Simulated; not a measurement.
# CuH2: what a guessed cell relaxes into, part 2 of 2

Aim: relax a trial structure of CuH2 and see where it ends.

DFT PBE, scalar-relativistic, plane waves, PAW. Earlier steps stand in the parts before.

## Step 4: Final relaxation

The end of the coarse run is made exact in the group found at a tolerance of 0.06 Å and reduced to its primitive cell.

The input, input.yaml:

```yaml
crystal:
  lattice:
    - [3.2653474692, 0.0, 0.0]
    - [0.0, 3.2653474692, 0.0]
    - [0.0, 0.0, 4.8364076924]
  atoms:
    - { symbol: Cu, position: [0.0, 0.0, 0.75] }
    - { symbol: Cu, position: [0.0, 0.0, 0.25] }
    - { symbol: H, position: [0.2413668882, 0.2413668882, 0.0] }
    - { symbol: H, position: [0.7586331118, 0.7586331118, 0.0] }
    - { symbol: H, position: [0.2413668882, 0.7586331118, 0.5] }
    - { symbol: H, position: [0.7586331118, 0.2413668882, 0.5] }
basis:
  ecutwfc: 420
kpoints:
  mp_grid: { grid: [12, 12, 8] }
hamiltonian:
  xc: pbe
scf:
  occupations: { method: gaussian, width: 0.1 }
output:
  forces: true
  stress: true
  eigenvalues: true
relax:
  adjacent_minimum: "off"
  f_tol: 0.01
  max_steps: 80
  cell: { stress_tol: 0.05 }
```

Command:

```sh
$ dft run input.yaml --threads 1 --pin off --max-ram 2560MiB --backend cpu --events-out ev --progress --plain --runs-dir out
```

The log of the run, cut to the lines that bear on the results:

```text
Warning: RAYON_NUM_THREADS=1 ignored (pool sized by the plan → 1); use --threads N
[...]
Pseudopotentials: kind: paw
Pseudopotential: Cu, paw, valence charge 19, recommended cutoff 420 eV (normal), Cu.paw
Pseudopotential: H, paw, valence charge 1, recommended cutoff 420 eV (normal), H.paw
Functional definition: PBE
[...]
Crystal: 6 atoms, lattice volume = 51.568 Å³
Basis set: ecut = 420 eV, 1025 PW (Γ), exchange–correlation on 48×48×72 points (8 copies of the dense FFT grid, shifted against one another)
Bands: 27, of which v1, the nominal top of the filled ones, is band 21 counted from 1 (20 counted from 0)
Symmetry: 16 space group operations
Space group: P42/mcm (ITA 132), of the structure as read, at distance tolerance 3.7e-5 Å
k-points: 140 of 1152
[...]
SCF iter   1: F=—  HF=-13311.097575 eV  |F-HF|=—  |Δ(HF+E_count)|=         —  Δρ=1.07e-2  dr2=4.09e-2  ethr=1.77e-3  ⟨swp⟩=5.3  Hψ=15559  notcnv=0  defer=71
[...]
        0.000000       0.000000       0.004200
  P = ⅓ Tr σ = -0.0061 GPa (-0.061 kbar)
--- Band table (eV; the first three rows and the last of 140) ---
[... band rows left out ...]
[...]
--- Relaxed structure (3 steps of the walk, 3 accepted, 1 SCFs on fresh bases) ---
  F+E_penalty+E_count = -13311.08631678 eV   max|allowed force component| = 5.053e-4 eV/Å   (the final SCF, on the basis selected at the relaxed cell)
  cell:  # Å, volume = 51.2533 Å³
    - [3.254420770067916, 1.6895692046784435e-34, 0.0]
    - [1.6895692046784435e-34, 3.254420770067916, 0.0]
    - [0.0, 0.0, 4.839213495511992]
  atoms:
    - { symbol: Cu, position: [-1.1067757032619163e-20, 1.1067757032619162e-20, 0.75] }
    - { symbol: Cu, position: [-1.1067757032619163e-20, 1.1067757032619162e-20, 0.25] }
    - { symbol: H, position: [0.24150458960687082, 0.24150458960687082, 0.0] }
    - { symbol: H, position: [0.7584954103931293, 0.7584954103931293, 0.0] }
    - { symbol: H, position: [0.24150458960687082, 0.7584954103931293, 0.5] }
    - { symbol: H, position: [0.7584954103931293, 0.24150458960687082, 0.5] }
```

It took 55 s on 1 thread of Intel Xeon at 2.70GHz, shared host; peak memory 0.47 GiB.

Step by step:

| step | E - E(step 1) (eV/cell) | largest force component (eV/Å) | pressure (GPa) | volume (Å³) |
| --- | --- | --- | --- | --- |
| 1 | 0.0000 | 0.0135 | -0.22 | 51.57 |
| 2 | -0.0006 | 0.0059 | -0.04 | 51.24 |
| 3 | -0.0006 | 0.0005 | 0.00 | 51.25 |
| 4 | -0.0003 | 0.0005 | -0.01 | 51.25 |

Step 1 is the start. Step 4 repeats the geometry before it on a plane-wave basis chosen anew for that cell, so its energy need not be comparable with the rows above.

|  | before | after | change |
| --- | --- | --- | --- |
| a (Å) | 3.265 | 3.254 | -0.3 % |
| b (Å) | 3.265 | 3.254 | -0.3 % |
| c (Å) | 4.836 | 4.839 | +0.1 % |
| volume (Å³/atom) | 8.59 | 8.54 | -0.6 % |
| shortest distance (Å) | 1.644 | 1.643 | -0.1 % |
| space group (0.01 Å) | P4_2/mcm | P4_2/mcm | same |

The run keeps the 16 symmetry operations of the start, so it could not have lowered the symmetry.

## Step 5: Summary of results

What follows sums up all 2 parts. Changes of volume or cell count from the first structure of part 1.

| quantity | value |
| --- | --- |
| symmetry at the end (tolerance 0.05 Å) | space group P4_2/mcm (No. 132) |
| conventional cell | a = 3.254 Å, b = 3.254 Å, c = 4.839 Å, α = 90.00°, β = 90.00°, γ = 90.00° |
| volume | 8.54 Å³/atom |
| energy over the elements (uncorrected; H, N, O, F and Cl as molecules) | +0.46 eV/atom |
| gap on the mesh | none (metal) |

**Reading.** The space group P4_2/mcm (No. 132) is kept, and the volume per atom shrinks by 6.2 % from the first guess. The formation energy is positive, so the separate elements lie lower. No finished test with a distortion of lower symmetry is shown, so the end may be a saddle point.
